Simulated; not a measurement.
# C2H6BFO: an energy map over bond length C2–C4 and dihedral B1–C2–C4–F5

A grid of calculations on C₂H₆BFO, SMILES BC(O)CF, to see where the energy is lowest and how it rises around there.

The runs use an electronic-structure code; RKS PBE-D4/def2-SVP.

### Step 1. Starting geometry

SMILES `BC(O)CF`, 11 atoms, charge 0, spin multiplicity 1.

Atoms are counted from 1 here; the program's logs count them from 0.

Bond lengths: B1–C2 1.566 Å, B1–H6 1.217 Å, B1–H7 1.214 Å, C2–O3 1.510 Å, C2–C4 1.513 Å, C2–H8 1.106 Å, O3–H9 0.977 Å, C4–F5 1.385 Å, C4–H10 1.115 Å, C4–H11 1.113 Å. Angles: C2–B1–H6 118.9°, C2–B1–H7 118.9°, H6–B1–H7 121.7°, B1–C2–O3 68.1°, B1–C2–C4 122.0°, B1–C2–H8 121.2°, O3–C2–C4 108.9°, O3–C2–H8 110.7°, C4–C2–H8 113.8°, C2–O3–H9 107.6°, C2–C4–F5 108.3°, C2–C4–H10 112.5°, C2–C4–H11 109.3°, F5–C4–H10 108.4°, F5–C4–H11 109.7°, H10–C4–H11 108.6°.

Geometry (Å):

```xyz
11
charge 0, multiplicity 1
B    -0.85585   -0.22158    1.07233
C     0.39266    0.16528    0.20972
O     0.18371   -1.32953    0.25896
C     0.26289    0.63251   -1.22398
F     0.02649    1.99698   -1.21654
H    -0.72293   -0.35373    2.27531
H    -1.94940   -0.24476    0.54572
H     1.35280    0.44216    0.68398
H     0.78199   -1.68881    0.94271
H     1.18376    0.43856   -1.82162
H    -0.59073    0.10591   -1.70600
```

This geometry comes from a loose relaxation at PBE in a small basis, which is not shown.

### Step 2. The minimum at this level

File input.yaml:

```yaml
crystal:
  periodic: [false, false, false]
  atoms:
    - { symbol: B, position_ang: [-0.855847, -0.221582, 1.072332] }
    - { symbol: C, position_ang: [0.392662, 0.165285, 0.209719] }
    - { symbol: O, position_ang: [0.183714, -1.329532, 0.258962] }
    - { symbol: C, position_ang: [0.262886, 0.632507, -1.223978] }
    - { symbol: F, position_ang: [0.026493, 1.996982, -1.216538] }
    - { symbol: H, position_ang: [-0.722933, -0.353726, 2.275307] }
    - { symbol: H, position_ang: [-1.949396, -0.244757, 0.545716] }
    - { symbol: H, position_ang: [1.352803, 0.442159, 0.683982] }
    - { symbol: H, position_ang: [0.781985, -1.688814, 0.942715] }
    - { symbol: H, position_ang: [1.183765, 0.438564, -1.821619] }
    - { symbol: H, position_ang: [-0.590733, 0.105914, -1.705997] }
basis:
  gaussian: { orbitals: def2-SVP }
hamiltonian:
  xc: pbe
  dispersion: d4
output:
  forces: true
relax:
  f_tol: 0.003
  max_steps: 120
```

Command:

```sh
dft run input.yaml --threads 1 --pin off --max-ram 2560MiB --backend cpu --events-out ev --progress --plain --runs-dir out
```

The log of the run, shortened:

```text
Warning: RAYON_NUM_THREADS=1 ignored (pool sized by the plan → 1); use --threads N
[...]
Functional definition: PBE
[...]
1109 factors; their error is unknown
[...]
mean field -7596.09903450 eV, -279.1514906968 hartree, gradient 6.2e-5 eV, S^2 0.000000; 0 other end points of the search recorded, 0 dependent functions left out
[...]
reference -7596.09906511 eV, -279.1514918218 hartree; 20, 20 occupied and 80, 80 virtual orbitals, 1109 factors
relax step   1: F+E_penalty+E_count = -7596.27033888 eV  Δ(F+E_penalty+E_count) = +0.000e0 eV  max|allowed force component| = 2.842e-2 eV/Å  Δτ_max = 0.0000 Å  (27 SCF iters, accepted)
[...]
relax step   3: F+E_penalty+E_count = -7596.27104667 eV  Δ(F+E_penalty+E_count) = -5.841e-4 eV  max|allowed force component| = 4.799e-2 eV/Å  Δτ_max = 0.0466 Å  (30 SCF iters, accepted)
[...]
relax step   5: F+E_penalty+E_count = -7596.27143476 eV  Δ(F+E_penalty+E_count) = -1.170e-4 eV  max|allowed force component| = 5.819e-2 eV/Å  Δτ_max = 0.0253 Å  (31 SCF iters, accepted)
[...]
relax step   7: F+E_penalty+E_count = -7596.27153903 eV  Δ(F+E_penalty+E_count) = +1.523e-5 eV  max|allowed force component| = 2.685e-2 eV/Å  Δτ_max = 0.0063 Å  (32 SCF iters, rejected (line search))
[...]
relax step   9: F+E_penalty+E_count = -7596.27162221 eV  Δ(F+E_penalty+E_count) = -9.233e-6 eV  max|allowed force component| = 2.485e-3 eV/Å  Δτ_max = 0.0073 Å  (32 SCF iters, accepted)
[...]
relax step  10: F+E_penalty+E_count = -7596.27162396 eV  Δ(F+E_penalty+E_count) = -1.753e-6 eV  max|allowed force component| = 1.978e-3 eV/Å  Δτ_max = 0.0042 Å  (24 SCF iters, accepted)
1109 factors; their error is unknown
[...]
mean field -7596.10081233 eV, -279.1515560309 hartree, gradient 9.1e-6 eV, S^2 0.000000; 1 other end points of the search recorded, 0 dependent functions left out
[...]
reference -7596.10084288 eV, -279.1515571539 hartree; 20, 20 occupied and 80, 80 virtual orbitals, 1109 factors
Total energy: -7596.27165452 eV, -279.1578343658 hartree
Atom 0 at    -0.867272    -0.249668     1.071586 Å, force     0.000364    -0.000203    -0.000382 eV/Å
Atom 1 at     0.369092     0.180140     0.213075 Å, force    -0.001042     0.001978     0.000148 eV/Å
Atom 2 at     0.213175    -1.321023     0.262628 Å, force    -0.000778    -0.001011    -0.001247 eV/Å
Atom 3 at     0.255066     0.635372    -1.226221 Å, force     0.000957    -0.000602    -0.000452 eV/Å
Atom 4 at     0.152075     2.016284    -1.230939 Å, force    -0.000145    -0.001425     0.000470 eV/Å
Atom 5 at    -0.733601    -0.374992     2.275431 Å, force     0.000143     0.000123     0.000124 eV/Å
Atom 6 at    -1.958242    -0.310343     0.541964 Å, force     0.000209     0.000241     0.000125 eV/Å
Atom 7 at     1.317851     0.493880     0.688145 Å, force    -0.000080    -0.000017     0.000102 eV/Å
Atom 8 at     0.821775    -1.660024     0.948062 Å, force     0.000624    -0.000066     0.000843 eV/Å
Atom 9 at     1.146482     0.343033    -1.829184 Å, force    -0.000076     0.000428    -0.000006 eV/Å
Atom 10 at    -0.651004     0.190340    -1.693947 Å, force    -0.000177     0.000554     0.000276 eV/Å
Dipole moment:     0.555734    -0.416002     0.015040 e Å
```

Wall time 68 s (1 thread of Intel Xeon at 2.50GHz (Skylake/Cascade Lake), shared host); peak memory 0.16 GiB.

Step by step:

| step | energy from step 1 (eV) | largest force component (eV/Å) |
| --- | --- | --- |
| 1 | 0.0000 | 0.0284 |
| 2 | -0.0001 | 0.0113 |
| 3 | -0.0007 | 0.0480 |
| 4 | -0.0010 | 0.0409 |
| 5 | -0.0011 | 0.0582 |
| 6 | -0.0012 | 0.0394 |
| 7 | -0.0012 | 0.0268 |
| 8 | -0.0013 | 0.0035 |
| 9 | -0.0013 | 0.0025 |
| 10 | -0.0013 | 0.0020 |

Bonds that changed most:

| bond | before (Å) | after (Å) | change (Å) |
| --- | --- | --- | --- |
| B1–C2 | 1.566 | 1.565 | -0.001 |
| C2–C4 | 1.513 | 1.514 | +0.000 |
| C4–H10 | 1.115 | 1.115 | +0.000 |
| C2–H8 | 1.106 | 1.106 | +0.000 |
| O3–H9 | 0.977 | 0.977 | +0.000 |
| B1–H7 | 1.214 | 1.214 | +0.000 |
| C4–H11 | 1.113 | 1.113 | -0.000 |
| B1–H6 | 1.217 | 1.218 | +0.000 |

### Step 3. Plan of the scan

First coordinate, bond length C2–C4: 9 values from 1.332 to 1.892 Å. Second coordinate, dihedral B1–C2–C4–F5: 9 values from −180 to 140 °, periodic.

Nothing else is relaxed (all other coordinates rigid). Energies count from the relaxed molecule at the same level. Points are written as (first, second).

Of the runs on the grid, 3 are shown in the steps below; the others differ only in the two coordinates.

### Step 4. Grid point (1.332 Å, −180°)

File input.yaml:

```yaml
crystal:
  periodic: [false, false, false]
  atoms:
    - { symbol: B, position_ang: [-0.867272, -0.249668, 1.071586] }
    - { symbol: C, position_ang: [0.369092, 0.18014, 0.213075] }
    - { symbol: O, position_ang: [0.213175, -1.321023, 0.262628] }
    - { symbol: C, position_ang: [0.268765, 0.580682, -1.053307] }
    - { symbol: F, position_ang: [1.541237, 0.883284, -1.508051] }
    - { symbol: H, position_ang: [-0.733601, -0.374992, 2.275431] }
    - { symbol: H, position_ang: [-1.958242, -0.310343, 0.541964] }
    - { symbol: H, position_ang: [1.317851, 0.49388, 0.688145] }
    - { symbol: H, position_ang: [0.821775, -1.660024, 0.948062] }
    - { symbol: H, position_ang: [-0.164623, -0.210401, -1.709061] }
    - { symbol: H, position_ang: [-0.376214, 1.485111, -1.1149] }
basis:
  gaussian: { orbitals: def2-SVP }
hamiltonian:
  xc: pbe
  dispersion: d4
output:
  forces: true
```

Command:

```sh
dft run input.yaml --threads 1 --pin off --max-ram 2560MiB --backend cpu --events-out ev --progress --plain --runs-dir out
```

The log of the run, shortened:

```text
Warning: RAYON_NUM_THREADS=1 ignored (pool sized by the plan → 1); use --threads N
[...]
[... 1 set-up line as earlier in the session ...]
[...]
1109 factors; their error is unknown
[...]
mean field -7595.53741907 eV, -279.1308517108 hartree, gradient 3.6e-5 eV, S^2 0.000000; 0 other end points of the search recorded, 0 dependent functions left out
[...]
reference -7595.53744956 eV, -279.1308528311 hartree; 20, 20 occupied and 80, 80 virtual orbitals, 1109 factors
Total energy: -7595.71181349 eV, -279.1372605875 hartree
Atom 0 at    -0.867272    -0.249668     1.071586 Å, force     0.099439    -0.307008     0.044566 eV/Å
Atom 1 at     0.369092     0.180140     0.213075 Å, force    -0.061083    -2.274860     6.949828 eV/Å
Atom 2 at     0.213175    -1.321023     0.262628 Å, force     0.113674    -0.563609     0.571842 eV/Å
Atom 3 at     0.268765     0.580682    -1.053307 Å, force    -0.568314     2.477869    -6.352448 eV/Å
Atom 4 at     1.541237     0.883284    -1.508051 Å, force     0.741235     0.358648    -1.097159 eV/Å
Atom 5 at    -0.733601    -0.374992     2.275431 Å, force    -0.041712     0.033143    -0.022564 eV/Å
Atom 6 at    -1.958242    -0.310343     0.541964 Å, force    -0.021518     0.007455    -0.001521 eV/Å
Atom 7 at     1.317851     0.493880     0.688145 Å, force    -0.131130     0.016451     0.137079 eV/Å
Atom 8 at     0.821775    -1.660024     0.948062 Å, force    -0.019467    -0.139096     0.069858 eV/Å
Atom 9 at    -0.164623    -0.210401    -1.709061 Å, force    -0.190652     0.190217     0.027154 eV/Å
Atom 10 at    -0.376214     1.485111    -1.114900 Å, force     0.079530     0.200791    -0.326634 eV/Å
Dipole moment:     0.236435    -0.172003     0.113133 e Å
```

Run time: 5.4 s. Hardware: 1 thread of Intel Xeon at 2.50GHz (Skylake/Cascade Lake), shared host; peak memory 0.13 GiB.

Energy on the map's scale: 12.9 kcal/mol.

### Step 5. The run at (1.402 Å, −20°)

File input.yaml:

```yaml
crystal:
  periodic: [false, false, false]
  atoms:
    - { symbol: B, position_ang: [-0.867272, -0.249668, 1.071586] }
    - { symbol: C, position_ang: [0.369092, 0.18014, 0.213075] }
    - { symbol: O, position_ang: [0.213175, -1.321023, 0.262628] }
    - { symbol: C, position_ang: [0.263492, 0.601731, -1.119859] }
    - { symbol: F, position_ang: [-0.943069, 0.141239, -1.619562] }
    - { symbol: H, position_ang: [-0.733601, -0.374992, 2.275431] }
    - { symbol: H, position_ang: [-1.958242, -0.310343, 0.541964] }
    - { symbol: H, position_ang: [1.317851, 0.49388, 0.688145] }
    - { symbol: H, position_ang: [0.821775, -1.660024, 0.948062] }
    - { symbol: H, position_ang: [0.284962, 1.713071, -1.209936] }
    - { symbol: H, position_ang: [1.101946, 0.181112, -1.718071] }
basis:
  gaussian: { orbitals: def2-SVP }
hamiltonian:
  xc: pbe
  dispersion: d4
output:
  forces: true
```

Command:

```sh
dft run input.yaml --threads 1 --pin off --max-ram 2560MiB --backend cpu --events-out ev --progress --plain --runs-dir out
```

The log of the run, shortened:

```text
Warning: RAYON_NUM_THREADS=1 ignored (pool sized by the plan → 1); use --threads N
[...]
[... 1 set-up line as earlier in the session ...]
[...]
1109 factors; their error is unknown
[...]
mean field -7595.91254616 eV, -279.1446373771 hartree, gradient 2.1e-5 eV, S^2 0.000000; 0 other end points of the search recorded, 0 dependent functions left out
[...]
reference -7595.91257706 eV, -279.1446385126 hartree; 20, 20 occupied and 80, 80 virtual orbitals, 1109 factors
Total energy: -7596.09105650 eV, -279.1511975108 hartree
Atom 0 at    -0.867272    -0.249668     1.071586 Å, force    -0.168118    -0.189004     0.144512 eV/Å
Atom 1 at     0.369092     0.180140     0.213075 Å, force     0.505549    -0.523625     3.507940 eV/Å
Atom 2 at     0.213175    -1.321023     0.262628 Å, force     0.048924    -0.250532     0.143028 eV/Å
Atom 3 at     0.263492     0.601731    -1.119859 Å, force    -0.544165     0.798561    -3.039123 eV/Å
Atom 4 at    -0.943069     0.141239    -1.619562 Å, force    -0.049764     0.127337    -0.826944 eV/Å
Atom 5 at    -0.733601    -0.374992     2.275431 Å, force     0.025012     0.022135     0.018761 eV/Å
Atom 6 at    -1.958242    -0.310343     0.541964 Å, force     0.079461     0.012521     0.176667 eV/Å
Atom 7 at     1.317851     0.493880     0.688145 Å, force     0.006096    -0.000702     0.113158 eV/Å
Atom 8 at     0.821775    -1.660024     0.948062 Å, force    -0.017448    -0.005372     0.028143 eV/Å
Atom 9 at     0.284962     1.713071    -1.209936 Å, force     0.148124    -0.010388     0.124351 eV/Å
Atom 10 at     1.101946     0.181112    -1.718071 Å, force    -0.033671     0.019069    -0.390492 eV/Å
Dipole moment:     0.799644     0.024487     0.081572 e Å
```

It took 4.6 s on 1 thread of Intel Xeon at 2.50GHz (Skylake/Cascade Lake), shared host; peak memory 0.13 GiB.

Energy on the map's scale: 4.2 kcal/mol.

### Step 6. The run at (1.472 Å, −140°)

File input.yaml:

```yaml
crystal:
  periodic: [false, false, false]
  atoms:
    - { symbol: B, position_ang: [-0.867272, -0.249668, 1.071586] }
    - { symbol: C, position_ang: [0.369092, 0.18014, 0.213075] }
    - { symbol: O, position_ang: [0.213175, -1.321023, 0.262628] }
    - { symbol: C, position_ang: [0.25822, 0.622781, -1.186411] }
    - { symbol: F, position_ang: [1.322486, 0.085009, -1.890459] }
    - { symbol: H, position_ang: [-0.733601, -0.374992, 2.275431] }
    - { symbol: H, position_ang: [-1.958242, -0.310343, 0.541964] }
    - { symbol: H, position_ang: [1.317851, 0.49388, 0.688145] }
    - { symbol: H, position_ang: [0.821775, -1.660024, 0.948062] }
    - { symbol: H, position_ang: [-0.691344, 0.279302, -1.6597] }
    - { symbol: H, position_ang: [0.298269, 1.733463, -1.237038] }
basis:
  gaussian: { orbitals: def2-SVP }
hamiltonian:
  xc: pbe
  dispersion: d4
output:
  forces: true
```

Command:

```sh
dft run input.yaml --threads 1 --pin off --max-ram 2560MiB --backend cpu --events-out ev --progress --plain --runs-dir out
```

The log of the run, shortened:

```text
Warning: RAYON_NUM_THREADS=1 ignored (pool sized by the plan → 1); use --threads N
[...]
[... 1 set-up line as earlier in the session ...]
[...]
1109 factors; their error is unknown
[...]
mean field -7596.21903844 eV, -279.1559007603 hartree, gradient 2.1e-5 eV, S^2 0.000000; 0 other end points of the search recorded, 0 dependent functions left out
[...]
reference -7596.21907005 eV, -279.1559019222 hartree; 20, 20 occupied and 80, 80 virtual orbitals, 1109 factors
Total energy: -7596.39245075 eV, -279.1622735454 hartree
Atom 0 at    -0.867272    -0.249668     1.071586 Å, force     0.036630    -0.207142     0.060373 eV/Å
Atom 1 at     0.369092     0.180140     0.213075 Å, force    -0.158231     0.118636     0.707617 eV/Å
Atom 2 at     0.213175    -1.321023     0.262628 Å, force    -0.193138     0.066718     0.130469 eV/Å
Atom 3 at     0.258220     0.622781    -1.186411 Å, force    -0.033980    -0.116920    -0.480222 eV/Å
Atom 4 at     1.322486     0.085009    -1.890459 Å, force     0.326118     0.098587    -0.546657 eV/Å
Atom 5 at    -0.733601    -0.374992     2.275431 Å, force    -0.021009     0.030289    -0.006342 eV/Å
Atom 6 at    -1.958242    -0.310343     0.541964 Å, force    -0.014981     0.012526     0.021994 eV/Å
Atom 7 at     1.317851     0.493880     0.688145 Å, force     0.015657    -0.090631    -0.018674 eV/Å
Atom 8 at     0.821775    -1.660024     0.948062 Å, force     0.012561     0.003004     0.001522 eV/Å
Atom 9 at    -0.691344     0.279302    -1.659700 Å, force     0.070984     0.026851     0.089789 eV/Å
Atom 10 at     0.298269     1.733463    -1.237038 Å, force    -0.040610     0.058081     0.040132 eV/Å
Dipole moment:     0.294730     0.020574     0.161838 e Å
```

It took 5.7 s on 1 thread of Intel Xeon at 2.50GHz (Skylake/Cascade Lake), shared host; peak memory 0.13 GiB.

Energy on the map's scale: −2.8 kcal/mol.

### Step 7. The map

81 points were computed. Energies in kcal/mol, from the relaxed molecule at the same level:

| dihedral B1–C2–C4–F5 (°) ↓, bond length C2–C4 (Å) → | 1.332 | 1.402 | 1.472 | 1.542 | 1.612 | 1.682 | 1.752 | 1.822 | 1.892 |
| --- | --- | --- | --- | --- | --- | --- | --- | --- | --- |
| 140 | 17.9 | 6.9 | 1.9 | 1.2 | 3.2 | 7.2 | 12.4 | 18.3 | 24.6 |
| 100 | 15.4 | 5.1 | 0.7 | 0.3 | 2.6 | 6.9 | 12.2 | 18.3 | 24.7 |
| 60 | 16.9 | 6.3 | 1.6 | 1.0 | 3.2 | 7.3 | 12.6 | 18.5 | 24.9 |
| 20 | 17.2 | 6.4 | 1.5 | 0.8 | 2.9 | 6.9 | 12.1 | 18.1 | 24.3 |
| −20 | 14.2 | 4.2 | −0.1 | −0.4 | 2.0 | 6.2 | 11.6 | 17.7 | 24.1 |
| −60 | 23.3 | 11.2 | 5.3 | 3.7 | 5.3 | 8.8 | 13.7 | 19.4 | 25.5 |
| −100 | 22.9 | 10.8 | 4.9 | 3.5 | 5.0 | 8.6 | 13.6 | 19.3 | 25.5 |
| −140 | 9.9 | 0.8 | −2.8 | −2.5 | 0.5 | 5.2 | 10.9 | 17.3 | 23.9 |
| −180 | 12.9 | 3.1 | −1.0 | −1.1 | 1.5 | 5.9 | 11.5 | 17.6 | 24.1 |

On the same grid, dipole moment (D):

| dihedral B1–C2–C4–F5 (°) ↓, bond length C2–C4 (Å) → | 1.332 | 1.402 | 1.472 | 1.542 | 1.612 | 1.682 | 1.752 | 1.822 | 1.892 |
| --- | --- | --- | --- | --- | --- | --- | --- | --- | --- |
| 140 | 2.36 | 2.35 | 2.35 | 2.35 | 2.34 | 2.33 | 2.33 | 2.32 | 2.32 |
| 100 | 3.19 | 3.20 | 3.21 | 3.21 | 3.21 | 3.21 | 3.20 | 3.19 | 3.18 |
| 60 | 3.83 | 3.84 | 3.85 | 3.85 | 3.84 | 3.83 | 3.82 | 3.81 | 3.79 |
| 20 | 4.06 | 4.06 | 4.05 | 4.05 | 4.04 | 4.03 | 4.01 | 3.99 | 3.98 |
| −20 | 3.87 | 3.86 | 3.86 | 3.85 | 3.84 | 3.83 | 3.82 | 3.80 | 3.78 |
| −60 | 3.25 | 3.26 | 3.27 | 3.27 | 3.27 | 3.26 | 3.25 | 3.24 | 3.22 |
| −100 | 2.47 | 2.47 | 2.46 | 2.46 | 2.45 | 2.44 | 2.43 | 2.42 | 2.40 |
| −140 | 1.61 | 1.61 | 1.62 | 1.62 | 1.62 | 1.62 | 1.61 | 1.61 | 1.61 |
| −180 | 1.51 | 1.52 | 1.53 | 1.54 | 1.54 | 1.55 | 1.55 | 1.55 | 1.55 |

Energy (kcal/mol) at eleven even steps along the easiest path on the interpolated surface, from its minimum near (1.472 Å, −140°): −3.5, −3.1, −2.3, −1.4, −0.1, 0.5, 0.9, 0.9, 0.6, 0.3, 0.0.

### Step 8. Outcome

| quantity | value |
| --- | --- |
| lowest point | (1.472 Å, −140°), −2.8 kcal/mol |
| highest computed point | (1.892 Å, −60°), 28.3 kcal/mol above the lowest |
| dipole moment (D) | 1.51 at (1.332 Å, −180°) to 4.06 at (1.332 Å, 20°); 1.62 at the lowest point |
| time for the whole task | 17 min on 1 thread, shared host |

The lowest computed point is at (1.472 Å, −140°), −2.8 kcal/mol from the relaxed molecule at the same level. The grid is coarse, so the true minimum lies between grid points and may sit elsewhere than the lowest one. Higher local minima lie near (1.542 Å, −20°) (2.3 kcal/mol above the lowest at that grid point); (1.542 Å, 100°) (3.1 kcal/mol above the lowest at that grid point). The highest computed point, (1.892 Å, −60°), lies 28.3 kcal/mol above the lowest. On the interpolated surface the easiest way out of the lowest well to the well at (1.542 Å, 100°) passes a barrier of about 4.5 kcal/mol. Round the minimum the two coordinates are nearly uncoupled. Between some neighbouring points the energy changes steeply; a change of electronic state there was not ruled out.
